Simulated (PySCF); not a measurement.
# C4H3O5S−: runs on many settings, part 2 of 2

PySCF 2.14.0. Atoms count from 0. Earlier steps stand in the parts before.

## Step 5: Ultraviolet spectrum: PW91/def2-SVPD

What the job is given:

```
{"job": {"kind": "uv", "xc": "PW91", "basis": "def2-SVPD", "nstates": 6, "ntriplets": 0, "tda": true, "scf": {"max_cycle": 67}}, "charge": -1, "multiplicity": 1}
O     -2.230397    -0.022929     1.922087
S     -1.313564     0.217242    -2.295922
O     -2.757029    -0.763545    -0.326811
O     -2.106775     1.596986     0.051960
C     -0.229970    -0.168339     0.193366
C      0.641615    -1.207423     0.328271
C      1.894499    -0.762667    -0.108587
C      1.772377     0.574207    -0.515635
O      2.556738     1.402354    -0.968294
O      0.412375     0.939059    -0.316963
H     -1.222617     1.859336    -0.237735
H      0.383141    -2.178948     0.704962
H      2.806441    -1.324731    -0.139025
```

Method: TDA PW91/def2-SVPD, vertical, gas phase, core orbitals frozen in the response.

Output:

```text
final grid: 128736 points
cycle   1  E = -924.4752102364  dE =  3.571e+00  |g| = 2.808e+00  |ddm| = 6.077e+00
cycle   2  E = -865.1674955838  dE =  5.931e+01  |g| = 7.852e+00  |ddm| = 4.392e+01
cycle   3  E = -919.7412293563  dE = -5.457e+01  |g| = 3.814e+00  |ddm| = 4.297e+01
cycle   4  E = -914.6926830575  dE =  5.049e+00  |g| = 4.900e+00  |ddm| = 1.932e+02
cycle   5  E = -924.1448789266  dE = -9.452e+00  |g| = 2.774e+00  |ddm| = 1.934e+02
cycle   6  E = -924.2792100681  dE = -1.343e-01  |g| = 2.725e+00  |ddm| = 9.287e-01
cycle   7  E = -924.1320509431  dE =  1.472e-01  |g| = 2.757e+00  |ddm| = 4.594e-01
cycle   8  E = -923.5043543562  dE =  6.277e-01  |g| = 2.880e+00  |ddm| = 8.849e-01
cycle   9  E = -923.3618574353  dE =  1.425e-01  |g| = 2.894e+00  |ddm| = 3.748e-01
cycle  10  E = -923.9709753210  dE = -6.091e-01  |g| = 2.862e+00  |ddm| = 1.654e+00
[... 47 cycles left out ...]
cycle  58  E = -922.8798712206  dE =  1.482e+00  |g| = 2.843e+00  |ddm| = 3.206e+00
cycle  59  E = -924.7374978140  dE = -1.858e+00  |g| = 2.679e+00  |ddm| = 2.994e+00
cycle  60  E = -920.4079753786  dE =  4.330e+00  |g| = 3.162e+00  |ddm| = 4.935e+00
cycle  61  E = -920.2011738117  dE =  2.068e-01  |g| = 3.591e+00  |ddm| = 4.702e+00
cycle  62  E = -925.1930111282  dE = -4.992e+00  |g| = 2.418e+00  |ddm| = 4.195e+00
cycle  63  E = -924.0444886524  dE =  1.149e+00  |g| = 2.921e+00  |ddm| = 2.221e+00
cycle  64  E = -916.9591188320  dE =  7.085e+00  |g| = 4.229e+00  |ddm| = 5.831e+00
cycle  65  E = -922.8568214384  dE = -5.898e+00  |g| = 2.999e+00  |ddm| = 5.248e+00
cycle  66  E = -923.3580763107  dE = -5.013e-01  |g| = 2.949e+00  |ddm| = 3.743e+00
cycle  67  E = -925.3071510560  dE = -1.949e+00  |g| = 2.456e+00  |ddm| = 3.269e+00
SCF not converged, last energy = -925.3071510560
```

Run time: 3.3 min. Hardware: 1 thread of Arm Neoverse V2, shared host; peak memory 0.64 GiB.

Diagnosis: After 67 cycles the gradient is still 2.5e+00, on a distorted geometry. Numbers printed on the way are no properties of the molecule.

## Step 6: Spin-spin couplings: BLYP/def2-SVP

Settings changed since step 5:

```diff
@@ -1,4 +1,4 @@
-{"job": {"kind": "uv", "xc": "PW91", "basis": "def2-SVPD", "nstates": 6, "ntriplets": 0, "tda": true, "scf": {"max_cycle": 67}}, "charge": -1, "multiplicity": 1}
+{"job": {"kind": "j", "xc": "BLYP", "basis": "def2-SVP", "grid": 3, "scf": {"guess": "huckel"}}, "charge": -1, "multiplicity": 1}
 O     -2.230397    -0.022929     1.922087
-S     -1.313564     0.217242    -2.295922
+S     -1.924786     0.057128     0.516084
 O     -2.757029    -0.763545    -0.326811
```

With the program's defaults for keys left out, this is: BLYP/def2-SVP indirect spin-spin coupling, non-relativistic, gas phase.

Output:

```text
final grid: 175192 points
cycle   1  E = -902.0473649430  dE =  2.195e+01  |g| = 9.392e+00  |ddm| = 1.559e+01
cycle   2  E = -807.5211733975  dE =  9.453e+01  |g| = 1.810e+01  |ddm| = 9.081e+01
cycle   3  E = -915.2972662010  dE = -1.078e+02  |g| = 6.359e+00  |ddm| = 9.096e+01
cycle   4  E = -923.6071909125  dE = -8.310e+00  |g| = 4.342e+00  |ddm| = 2.986e+01
cycle   5  E = -926.5615149207  dE = -2.954e+00  |g| = 2.528e+00  |ddm| = 6.304e+00
cycle   6  E = -927.6687576618  dE = -1.107e+00  |g| = 8.892e-01  |ddm| = 3.438e+00
cycle   7  E = -927.6300362310  dE =  3.872e-02  |g| = 9.347e-01  |ddm| = 1.970e+00
cycle   8  E = -927.8573279296  dE = -2.273e-01  |g| = 1.984e-01  |ddm| = 1.238e+00
cycle   9  E = -927.8622509895  dE = -4.923e-03  |g| = 1.173e-01  |ddm| = 2.825e-01
cycle  10  E = -927.8645622736  dE = -2.311e-03  |g| = 4.303e-02  |ddm| = 1.219e-01
cycle  11  E = -927.8648334115  dE = -2.711e-04  |g| = 2.356e-02  |ddm| = 6.493e-02
cycle  12  E = -927.8649459384  dE = -1.125e-04  |g| = 5.726e-03  |ddm| = 3.019e-02
cycle  13  E = -927.8649514584  dE = -5.520e-06  |g| = 3.569e-03  |ddm| = 1.080e-02
cycle  14  E = -927.8649540277  dE = -2.569e-06  |g| = 1.819e-03  |ddm| = 5.859e-03
cycle  15  E = -927.8649548203  dE = -7.926e-07  |g| = 1.761e-04  |ddm| = 2.257e-03
cycle  16  E = -927.8649548273  dE = -7.019e-09  |g| = 5.268e-05  |ddm| = 2.862e-04
cycle  17  E = -927.8649548276  dE = -2.315e-10  |g| = 4.396e-05  |ddm| = 9.359e-05
cycle  18  E = -927.8649548279  dE = -3.220e-10  |g| = 2.384e-05  |ddm| = 5.087e-05
converged SCF energy = -927.8649548279

Indirect spin-spin couplings (Hz)
  i      j    bonds     total        FC       PSO       DSO        SD
  0 O   10 H    3     -0.066    -0.472     0.042     0.364         -
  0 O   12 H    5      0.203     0.156    -0.086     0.133         -
  1 S   10 H    2      0.637     0.831    -0.228     0.034         -
  1 S   11 H    3      0.457     0.432    -0.011     0.035         -
  1 S   12 H    4      0.749     0.718     0.105    -0.074         -
  2 O   10 H    3     -0.076    -0.490     0.047     0.367         -
  2 O   12 H    5      0.201     0.154    -0.086     0.133         -
  3 O   10 H    1    -78.285   -69.498    -8.076    -0.711         -
  3 O   12 H    5     -0.338    -0.415    -0.093     0.170         -
  4 C   10 H    3     -0.219    -0.453    -0.506     0.741         -
  4 C   11 H    2      3.843     4.867    -0.947    -0.076         -
  4 C   12 H    3      8.805     8.802     0.424    -0.421         -
  5 C   10 H    4      0.817     0.875     0.141    -0.198         -
  5 C   11 H    1    224.258   222.869     0.266     1.123         -
  5 C   12 H    2      5.255     6.131    -0.548    -0.328         -
  6 C   10 H    5     -0.333    -0.270     0.091    -0.155         -
  6 C   11 H    2      2.195     3.041    -0.513    -0.332         -
  6 C   12 H    1    237.074   235.062     0.927     1.086         -
  7 C   10 H    5     -0.557    -0.599    -0.040     0.082         -
  7 C   11 H    3     11.159    11.378     0.187    -0.406         -
  7 C   12 H    2      8.933     9.759    -0.694    -0.131         -
  8 O   11 H    4     -0.235    -0.498     0.019     0.244         -
  8 O   12 H    3      0.617     0.159     0.349     0.110         -
  9 O   10 H    4      5.128     5.406     0.523    -0.802         -
  9 O   11 H    3     -0.101    -0.528     0.153     0.274         -
  9 O   12 H    3     -3.417    -3.587    -0.108     0.278         -
 10 H   11 H    5     -0.574    -0.025     0.771    -1.320         -
 10 H   12 H    6     -0.456    -0.114     0.663    -1.004         -
 11 H   12 H    3      2.341     2.617     0.541    -0.817         -
```

Run time: 38 s. Hardware: 1 thread of Arm Neoverse V2, shared host; peak memory 0.6 GiB.

The basis is not made for couplings: without tight functions at the nuclei these values are rough.

Couplings of 1 Hz or more over one to four bonds, nine at most for each number (isotopes 13C, 1H, 17O, 33S):

| pair | bonds | J (Hz) | Fermi contact (Hz) | dihedral (°) |
| --- | --- | --- | --- | --- |
| C6–H12 | 1 | 237.1 | 235.1 | – |
| C5–H11 | 1 | 224.3 | 222.9 | – |
| O3–H10 | 1 | -78.3 | -69.5 | – |
| C7–H12 | 2 | 8.9 | 9.8 | – |
| C5–H12 | 2 | 5.3 | 6.1 | – |
| C4–H11 | 2 | 3.8 | 4.9 | – |
| C6–H11 | 2 | 2.2 | 3.0 | – |
| C7–H11 | 3 | 11.2 | 11.4 | 180 |
| C4–H12 | 3 | 8.8 | 8.8 | -180 |
| O9–H12 | 3 | -3.4 | -3.6 | 180 |
| H11–H12 | 3 | 2.3 | 2.6 | 0 |
| O9–H10 | 4 | 5.1 | 5.4 | – |

The spin-dipole term was not solved, so all couplings lack that part.

The response was solved for the nuclei of H alone, so couplings that need other nuclei can be missing.

Quadrupole couplings from the field gradients of the same density:

| atom | isotope | eQq/h (MHz) | η |
| --- | --- | --- | --- |
| S1 | 33S | -9.925 | 0.07 |
| O3 | 17O | 9.548 | 0.77 |
| O9 | 17O | -8.116 | 0.64 |
| O2 | 17O | -7.648 | 0.28 |
| O0 | 17O | -7.645 | 0.28 |
| O8 | 17O | 6.660 | 0.78 |

Joined with the shifts from before (PBE0/pcSseg-1, unscaled), the couplings predict the line list below for 300 MHz.

1H NMR δ 7.49 (br s, 1H), 6.48 (d, J = 2.3 Hz, 1H), 4.08 (d, J = 2.3 Hz, 1H).

## Step 7: Comparing the runs: NMR shifts

Shifts (ppm) of some atoms, chosen among heavy atoms and hydrogens apart, means over like atoms, with basis size and wall time:

| run | C4 | H11 | H12 | O8 | O9 | O0 | O3 | functions | time |
| --- | --- | --- | --- | --- | --- | --- | --- | --- | --- |
| PBE0/pcSseg-1 | 125.8 | 6.48 | 4.08 | 282.5 | 271.3 | 247.0 | 183.7 | 192 | 34 s |
| B3LYP/IGLO-II | 128.8 | 6.28 | 4.03 | 275.7 | 275.8 | 252.4 | 190.0 | 251 | 45 s |

## Step 8: Summary of results

The summary covers parts 1 to 2.

| quantity | value |
| --- | --- |
| 13C shifts against TMS (PBE0/pcSseg-1) | 171.7, 125.8, 120.9, 75.6 ppm |
| 1H shifts against TMS (PBE0/pcSseg-1) | 7.49, 6.48, 4.08 ppm |
| 17O shifts against H2O (PBE0/pcSseg-1, means over atoms taken as alike) | 282.5, 271.3, 247.0, 183.7 ppm |
| 33S shifts against CS2 (PBE0/pcSseg-1) | 307 ppm |
| lowest singlet (PBE0/def2-SVPD) | 4.06 eV (305 nm), f = 0.000 |
| brightest single state of those computed | state 3, 4.57 eV, f = 0.298 |
| lowest triplet | 3.03 eV |
| largest coupling of the table (BLYP/def2-SVP) | 1J(C,H) C6–H12, 237.1 Hz |
| range of the shift of O8 | 275.7 to 282.5 ppm |
| property runs in this session | 5, of which 1 failed and 0 gave unsound results |

Single values in the summary come from the first sound run of each kind (PBE0/pcSseg-1; PBE0/def2-SVPD; BLYP/def2-SVP), which need not be the best level. The first singlet state (HOMO→LUMO 0.90) lies at 4.06 eV and is dark; of the 6 states computed, the strongest absorption comes from state 3 at 4.57 eV. The lowest triplet lies 1.03 eV below the lowest singlet (triplets in Tamm-Dancoff, singlets in full TDDFT). The lowest singlet lies above −ε(HOMO); no detachment energy was computed, so the anion's states may not be bound. In the run at BLYP/def2-SVP, the largest coupling of the table is C6–H12, 237.1 Hz, of which the Fermi-contact term gives 235.1 Hz. Couplings across rotatable bonds belong to this one conformer; where others are populated, the observed values are averages. Among the atoms with a shift in every run: In ppm, O8 moves most: its shift spreads over 6.8 ppm, from 275.7 (B3LYP/IGLO-II) to 282.5 (PBE0/pcSseg-1). Couplings from bases without tight functions are rough. At BLYP/def2-SVP the HOMO lies above zero (+0.42 eV), as often for anions in the gas phase: self-interaction error lifts it, or the electron is held by the finite basis alone; counter-ions and solvent are missing.
